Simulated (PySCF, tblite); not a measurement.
# C₆H₁₂GeOSi: geometry, infrared bands and NMR shifts

What infrared bands and NMR shifts should C₆H₁₂GeOSi (`C#CC[C@@H]1[SiH2][GeH2][C@@H]1OC`) show?

The runs use tblite 0.8.0 and PySCF 2.14.0, with density-fitted response routines of our own; the level of theory stands in each step. All values are computed, except where a source is named. Atoms count from 0, in the outputs and in this text.

### Step 1. The molecule as given

21 atoms, charge 0, multiplicity 1; geometry from: force field or distance geometry start.

Bonds of the start (Å): C0–C1 1.20, C1–C2 1.47, C2–C3 1.50, C3–Si4 1.90, Si4–Ge5 2.28, Ge5–C6 1.94, C6–O7 1.41, O7–C8 1.40, C6–C3 1.49, C0–H9 1.08, C2–H10 1.10, C2–H11 1.11, C3–H12 1.09, Si4–H13 1.46, Si4–H14 1.45, Ge5–H15 1.53, Ge5–H16 1.53, C6–H17 1.09, C8–H18 1.11, C8–H19 1.11, C8–H20 1.10.

### Step 2. Relaxing the molecule with GFN2-xTB

Job settings and geometry (Å):

```
{"job": {"kind": "relax", "xc": "GFN2-xTB", "basis": "xTB"}, "charge": 0, "multiplicity": 1}
C     -2.957000     1.652500    -1.273800
C     -2.398400     0.950500    -0.480000
C     -1.719300     0.095500     0.508600
C     -0.658900    -0.711500    -0.180300
Si     0.144300    -1.782500     1.173400
Ge     1.415400    -1.836000    -0.724300
C      0.673200    -0.072600    -0.397200
O      1.267500     0.539600     0.723900
C      1.851700     1.762300     0.368100
H     -3.481900     2.294100    -1.969100
H     -1.260900     0.715600     1.287100
H     -2.410500    -0.611400     1.015600
H     -1.072300    -1.301100    -0.996700
H     -0.611300    -2.984400     1.512700
H      0.590900    -0.951100     2.275200
H      0.830800    -2.581200    -1.922400
H      2.919300    -2.012300    -0.472800
H      0.802200     0.544100    -1.292200
H      2.299200     2.216700     1.280500
H      1.112100     2.463200    -0.066900
H      2.655100     1.626900    -0.369900
```

Command:

```console
> OMP_NUM_THREADS=1 python probes_run.py task.json out
```

This one command runs all jobs of the session in turn.

Standard output:

```text
step      E/eV     max force
  0    -721.68441    3.034
  1    -722.01363    2.523
  2    -722.08691    6.893
  3    -722.38426    1.169
  4    -722.48797    0.970
  5    -722.63475    0.726
  6    -722.68885    0.688
  7    -722.76260    0.595
  8    -722.82120    0.653
  9    -722.87061    0.565
 10    -722.89658    0.351
 11    -722.91421    0.298
 12    -722.92990    0.252
 13    -722.94313    0.274
 14    -722.95348    0.224
 15    -722.96248    0.198
 16    -722.97175    0.215
 17    -722.98193    0.212
 18    -722.99275    0.266
 19    -723.00338    0.298
 20    -723.01246    0.254
 21    -723.01951    0.175
 22    -723.02564    0.162
 23    -723.03249    0.223
 24    -723.04134    0.303
 25    -723.05148    0.271
 26    -723.06024    0.186
 27    -723.06623    0.185
 28    -723.07123    0.193
 29    -723.07684    0.228
 30    -723.08224    0.166
 31    -723.08633    0.134
 32    -723.08923    0.128
 33    -723.09185    0.126
 34    -723.09470    0.131
 35    -723.09763    0.123
 36    -723.10028    0.111
 37    -723.10269    0.123
 38    -723.10536    0.129
 39    -723.10870    0.164
 40    -723.11244    0.151
 41    -723.11550    0.122
 42    -723.11734    0.108
 43    -723.11851    0.083
 44    -723.11948    0.077
 45    -723.12033    0.059
 46    -723.12104    0.062
 47    -723.12167    0.061
 48    -723.12239    0.077
 49    -723.12330    0.092
 50    -723.12434    0.084
 51    -723.12539    0.077
 52    -723.12648    0.078
 53    -723.12768    0.100
 54    -723.12891    0.098
 55    -723.12996    0.090
 56    -723.13089    0.071
 57    -723.13188    0.082
 58    -723.13313    0.087
 59    -723.13453    0.089
 60    -723.13580    0.098
 61    -723.13698    0.107
 62    -723.13837    0.112
 63    -723.14021    0.109
 64    -723.14239    0.131
 65    -723.14450    0.130
 66    -723.14630    0.093
 67    -723.14759    0.083
 68    -723.14850    0.100
 69    -723.14927    0.080
 70    -723.15002    0.058
 71    -723.15066    0.084
 72    -723.15141    0.084
 73    -723.15218    0.073
 74    -723.15298    0.081
 75    -723.15382    0.083
 76    -723.15466    0.099
 77    -723.15537    0.071
 78    -723.15596    0.057
 79    -723.15654    0.059
 80    -723.15721    0.083
 81    -723.15790    0.073
 82    -723.15845    0.049
 83    -723.15888    0.046
 84    -723.15929    0.065
 85    -723.15972    0.068
 86    -723.16013    0.055
 87    -723.16047    0.042
 88    -723.16080    0.063
 89    -723.16122    0.087
 90    -723.16179    0.072
 91    -723.16218    0.036
 92    -723.16246    0.028
 93    -723.16265    0.033
 94    -723.16283    0.038
 95    -723.16303    0.030
 96    -723.16326    0.035
 97    -723.16349    0.045
 98    -723.16368    0.045
 99    -723.16384    0.039
100    -723.16397    0.026
101    -723.16408    0.022
102    -723.16417    0.030
103    -723.16423    0.017
104    -723.16428    0.017
105    -723.16433    0.037
106    -723.16436    0.035
107    -723.16441    0.014
108    -723.16444    0.018
109    -723.16446    0.011
110    -723.16448    0.009
```

Hardware: 1 thread of Arm Neoverse V1, shared host.

Relaxation path: (not every step is listed)

| step | energy from step 0 (eV) | largest force (eV/Å) |
| --- | --- | --- |
| 0 | 0.0000 | 3.0339 |
| 1 | -0.3292 | 2.5231 |
| 2 | -0.4025 | 6.8930 |
| 3 | -0.6999 | 1.1688 |
| 4 | -0.8036 | 0.9703 |
| 5 | -0.9503 | 0.7263 |
| 6 | -1.0044 | 0.6881 |
| 7 | -1.0782 | 0.5950 |
| 8 | -1.1368 | 0.6529 |
| 17 | -1.2975 | 0.2122 |
| 26 | -1.3758 | 0.1860 |
| 35 | -1.4132 | 0.1233 |
| 44 | -1.4351 | 0.0771 |
| 53 | -1.4433 | 0.0996 |
| 62 | -1.4540 | 0.1124 |
| 71 | -1.4663 | 0.0844 |
| 80 | -1.4728 | 0.0834 |
| 89 | -1.4768 | 0.0871 |
| 98 | -1.4793 | 0.0450 |
| 105 | -1.4799 | 0.0373 |
| 106 | -1.4800 | 0.0347 |
| 107 | -1.4800 | 0.0143 |
| 108 | -1.4800 | 0.0177 |
| 109 | -1.4801 | 0.0114 |
| 110 | -1.4801 | 0.0094 |

Distances of close pairs at the start and the end, largest changes first:

| bond | before (Å) | after (Å) | change (Å) |
| --- | --- | --- | --- |
| Ge5–C6 | 1.941 | 2.027 | +0.086 |
| Si4–Ge5 | 2.285 | 2.359 | +0.074 |
| C3–C6 | 1.493 | 1.540 | +0.047 |
| C0–H9 | 1.082 | 1.049 | -0.033 |
| C2–C3 | 1.500 | 1.528 | +0.028 |
| C1–C2 | 1.473 | 1.448 | -0.025 |
| C8–H18 | 1.113 | 1.089 | -0.024 |
| C6–O7 | 1.409 | 1.430 | +0.021 |

The final coordinates are the input of the step that follows.

### Step 3. Infrared spectrum with GFN2-xTB

Job settings and geometry (Å):

```
{"job": {"kind": "ir", "xc": "GFN2-xTB", "basis": "xTB"}, "charge": 0, "multiplicity": 1}
C     -2.767482     1.827841    -1.129948
C     -2.346099     1.099173    -0.279053
C     -1.794343     0.187227     0.701320
C     -0.803679    -0.780459     0.056475
Si     0.008990    -2.133680     1.150368
Ge     1.683868    -1.702034    -0.453957
C      0.453568    -0.092044    -0.507788
O      0.954766     0.784001     0.504780
C      1.870401     1.710299     0.003702
H     -3.148696     2.479836    -1.857875
H     -1.275617     0.763417     1.471564
H     -2.609519    -0.373384     1.170456
H     -1.299781    -1.276796    -0.787490
H     -0.722691    -3.404435     1.167113
H      0.289147    -1.692114     2.515877
H      1.795279    -2.455960    -1.773133
H      3.121025    -1.295102    -0.182243
H      0.236055     0.491887    -1.410450
H      2.273122     2.255948     0.855648
H      1.382268     2.412519    -0.684365
H      2.690497     1.210804    -0.531473
```

Standard output:

```text
mode    cm-1     km/mol
  1      39.9      0.37
  2      60.4      0.77
  3     104.1      0.92
  4     112.0      2.51
  5     155.1      2.15
  6     182.5      1.39
  7     225.5      0.21
  8     246.5      6.85
  9     269.0     11.16
 10     292.6      7.61
 11     302.0      0.94
 12     332.3      4.58
 13     355.2      7.82
 14     413.6      6.83
 15     437.0      1.79
 16     445.4    127.36
 17     464.1    191.41
 18     551.0     20.66
 19     584.6     56.73
 20     622.3    154.08
 21     638.6     20.33
 22     646.7     61.64
 23     672.4    202.27
 24     738.6     76.97
 25     767.1    224.48
 26     834.3    228.50
 27     903.4      0.79
 28     923.6     36.53
 29     987.2     10.42
 30    1045.8      9.62
 31    1075.9     12.54
 32    1110.9     69.26
 33    1130.0      4.04
 34    1144.3      6.59
 35    1145.6      1.78
 36    1173.1     29.06
 37    1203.6      8.43
 38    1270.3      3.25
 39    1305.1     10.23
 40    1317.3      4.88
 41    1410.0      0.14
 42    1439.5      1.48
 43    1469.1      4.12
 44    1490.3      1.47
 45    1785.9    412.71
 46    1885.2    620.15
 47    2212.9    350.39
 48    2254.2    299.29
 49    2292.3     21.85
 50    2866.4     80.72
 51    2870.3     38.21
 52    2894.5     50.82
 53    2906.2     56.63
 54    2932.5     42.59
 55    2970.1     20.04
 56    3017.4     25.53
 57    3395.5      1.32
```

Hardware: 1 thread of Arm Neoverse V1, shared host.

The strongest bands and the atoms that carry them (share of the mass-weighted mode):

| cm⁻¹ | km/mol | atoms |
| --- | --- | --- |
| 464 | 191.4 | H14 34 %, H15 29 % |
| 672 | 202.3 | C6 36 %, H15 17 %, H14 10 % |
| 767 | 224.5 | H13 34 %, H14 29 %, Si4 11 % |
| 834 | 228.5 | H15 47 %, H16 46 % |
| 1786 | 412.7 | H15 66 %, H16 33 % |
| 1885 | 620.1 | H16 65 %, H15 33 % |
| 2213 | 350.4 | H13 96 % |
| 2254 | 299.3 | H14 96 % |

### Step 4. Shielding tensors: PBE0/pcSseg-1

Settings changed since step 3:

```diff
@@ -1,2 +1,2 @@
-{"job": {"kind": "ir", "xc": "GFN2-xTB", "basis": "xTB"}, "charge": 0, "multiplicity": 1}
+{"job": {"kind": "nmr", "xc": "PBE0", "basis": "pcSseg-1"}, "charge": 0, "multiplicity": 1}
 C     -2.767482     1.827841    -1.129948
```

Level: GIAO PBE0/pcSseg-1 NMR shielding, non-relativistic, gas phase.

Standard output:

```text
coarse grid: 79752 points
cycle   1  E = -2676.3310401526  dE =  4.346e-01  |g| = 1.020e+00  |ddm| = 4.434e+00
cycle   2  E = -2676.2242780607  dE =  1.068e-01  |g| = 1.220e+00  |ddm| = 1.768e+00
cycle   3  E = -2676.4348883196  dE = -2.106e-01  |g| = 2.437e-01  |ddm| = 1.284e+00
cycle   4  E = -2676.4454898849  dE = -1.060e-02  |g| = 7.027e-02  |ddm| = 2.533e-01
cycle   5  E = -2676.4460849291  dE = -5.950e-04  |g| = 3.091e-02  |ddm| = 7.083e-02
cycle   6  E = -2676.4463035495  dE = -2.186e-04  |g| = 9.561e-03  |ddm| = 2.650e-02
cycle   7  E = -2676.4463228960  dE = -1.935e-05  |g| = 1.822e-03  |ddm| = 9.528e-03
cycle   8  E = -2676.4463236891  dE = -7.931e-07  |g| = 4.812e-04  |ddm| = 2.429e-03
final grid: 167888 points
cycle   9  E = -2676.4463281920  dE = -3.394e-08  |g| = 6.530e-04  |ddm| = 3.185e-03
cycle  10  E = -2676.4463280546  dE =  1.374e-07  |g| = 9.808e-04  |ddm| = 1.680e-03
cycle  11  E = -2676.4463282963  dE = -2.416e-07  |g| = 1.409e-04  |ddm| = 1.028e-03
cycle  12  E = -2676.4463283010  dE = -4.735e-09  |g| = 3.069e-05  |ddm| = 1.276e-04
cycle  13  E = -2676.4463283012  dE = -2.260e-10  |g| = 5.771e-06  |ddm| = 3.027e-05
converged SCF energy = -2676.4463283012

GIAO shielding tensors (ppm)
atom      isotropic    diamagn.    paramagn.     s11        s22        s33       span
  0 C      112.374     258.307    -145.933     38.023     44.457    254.642    216.619
  1 C       97.896     261.098    -163.201     -5.986      4.558    295.116    301.102
  2 C      167.836     247.906     -80.070    146.711    167.924    188.873     42.162
  3 C      146.690     254.115    -107.424    126.313    146.025    167.733     41.419
  4 Si     390.241     880.568    -490.328    348.285    370.610    451.827    103.542
  5 Ge    1577.510    2759.786   -1182.276   1508.506   1540.372   1683.653    175.147
  6 C       98.409     248.797    -150.388     68.221     89.812    137.193     68.972
  7 O      303.501     400.823     -97.322    280.120    287.900    342.484     62.364
  8 C      127.227     244.396    -117.170     94.610    103.875    183.195     88.585
  9 H       30.367      34.553      -4.186     24.761     25.193     41.148     16.386
 10 H       28.546      29.697      -1.152     24.536     29.017     32.083      7.546
 11 H       29.602      26.387       3.215     22.954     29.790     36.061     13.107
 12 H       29.470      33.313      -3.844     25.506     29.896     33.007      7.500
 13 H       27.008      28.974      -1.966     23.221     24.546     33.257     10.036
 14 H       27.050      29.065      -2.015     24.113     25.106     31.930      7.816
 15 H       27.120      30.370      -3.250     20.903     21.757     38.699     17.796
 16 H       27.382      30.691      -3.309     20.289     23.414     38.443     18.155
 17 H       27.168      34.451      -7.282     25.469     26.195     29.841      4.373
 18 H       27.917      29.233      -1.317     23.757     24.817     35.176     11.419
 19 H       28.336      30.420      -2.084     23.660     26.434     34.913     11.253
 20 H       28.329      30.653      -2.323     23.703     27.351     33.933     10.230
```

It took 79 s on 1 thread of Arm Neoverse V1, shared host; peak memory 1.2 GiB.

Shifts follow as δ = σ(reference) − σ, with reference shieldings (ppm) from runs at the same level and on the same kind of geometry: 1H TMS 31.72, 13C TMS 186.9, 29Si TMS 349.2, 17O H2O 336.1, 73Ge GeMe4 1331. The references are single molecules in the gas phase, so shifts against H2O, NH3, PH3, H3PO4 or CFCl3 are not on the usual liquid scales and can be off by tens of ppm. Atoms listed in one row are averaged.

| atoms | environment | σ (ppm) | δ (ppm) |
| --- | --- | --- | --- |
| C1 | alkyne carbon | 97.9 | 89.0 |
| C6 | sp3 CH bonded to Ge and O | 98.4 | 88.5 |
| C0 | terminal alkyne carbon | 112.4 | 74.6 |
| C8 | methyl carbon bonded to O | 127.2 | 59.7 |
| C3 | sp3 CH bonded to Si | 146.7 | 40.2 |
| C2 | propargylic sp3 CH2 | 167.8 | 19.1 |
| H13 | hydrogen on a silicon bonded to C, Ge, in a 4-membered ring | 27.01 | 4.71 |
| H14 | hydrogen on a silicon bonded to C, Ge, in a 4-membered ring | 27.05 | 4.67 |
| H15 | hydrogen on a germanium bonded to C, Si, in a 4-membered ring | 27.12 | 4.60 |
| H17 | hydrogen on an sp3 CH bonded to Ge and O | 27.17 | 4.55 |
| H16 | hydrogen on a germanium bonded to C, Si, in a 4-membered ring | 27.38 | 4.34 |
| H18, H19, H20 | hydrogen on a methyl carbon bonded to O | 28.19 | 3.52 |
| H10 | hydrogen on a propargylic sp3 CH2 | 28.55 | 3.17 |
| H12 | hydrogen on an sp3 CH bonded to Si | 29.47 | 2.25 |
| H11 | hydrogen on a propargylic sp3 CH2 | 29.60 | 2.12 |
| H9 | hydrogen on a terminal alkyne carbon | 30.37 | 1.35 |
| Si4 | silicon bonded to C, Ge, 2 H, in a 4-membered ring | 390.2 | -41.1 |
| Ge5 | germanium bonded to C, Si, 2 H, in a 4-membered ring | 1578 | -247 |
| O7 | ether oxygen | 303.5 | 32.6 |

Charges from the same density, by scheme (e):

| atoms | Mulliken | IAO | Hirshfeld | ESP fit |
| --- | --- | --- | --- | --- |
| C0 | -0.37 | -0.27 | -0.13 | -0.51 |
| C1 | 0.16 | -0.02 | -0.04 | 0.08 |
| C2 | -0.06 | -0.27 | -0.06 | -0.17 |
| C3 | -0.52 | -0.35 | -0.11 | -0.14 |
| Si4 | 0.57 | 0.47 | 0.25 | 0.24 |
| Ge5 | 0.05 | 0.28 | 0.21 | -0.01 |
| C6 | -0.14 | -0.12 | -0.04 | -0.09 |
| O7 | -0.50 | -0.40 | -0.12 | -0.19 |
| C8 | -0.02 | -0.19 | -0.04 | -0.24 |

Mayer bond orders: C0–C1 2.54, C1–C2 1.11, C2–C3 1.01, C3–Si4 0.86, Si4–Ge5 0.89, Ge5–C6 0.85, C6–O7 0.84, O7–C8 0.93, C6–C3 0.95.

Ring of atoms C3, Si4, Ge5, C6: NICS(0) -0.2, NICS(1) -1.7, NICS(1)zz 4.9 ppm (means of both faces).

### Step 5. Summary of results

```
                                                              quantity                                                           value
                             strongest single infrared mode (GFN2-xTB)                                           1885 cm⁻¹, 620 km/mol
                                          zero-point energy (GFN2-xTB)                                                   94.8 kcal/mol
                                13C shifts against TMS (PBE0/pcSseg-1)                          89.0, 88.5, 74.6, 59.7, 40.2, 19.1 ppm
1H shifts against TMS (PBE0/pcSseg-1, means over atoms taken as alike)  4.71, 4.67, 4.60, 4.55, 4.34, 3.52, 3.17, 2.25, 2.12, 1.35 ppm
                               29Si shifts against TMS (PBE0/pcSseg-1)                                                       -41.1 ppm
                             73Ge shifts against GeMe4 (PBE0/pcSseg-1)                                                        -247 ppm
                                17O shifts against H2O (PBE0/pcSseg-1)                                                        32.6 ppm
```

In words: Over 110 steps the energy fell by 1.480 eV; of the close pairs, Ge5–C6 changed most, 1.941 to 2.027 Å. All 57 modes are real, so the xTB geometry is a minimum. The strongest single mode, at 1885 cm⁻¹, moves mainly H16 and H15. Unscaled tight-binding wavenumbers are off by several per cent, some by more. Its intensities can rank the bands wrongly. At PBE0/pcSseg-1: The widest tensor belongs to C1: span 301 ppm, with a paramagnetic part of -163 ppm. Spin-orbit coupling is left out, which matters for shieldings and couplings at and beside the heavy atoms.
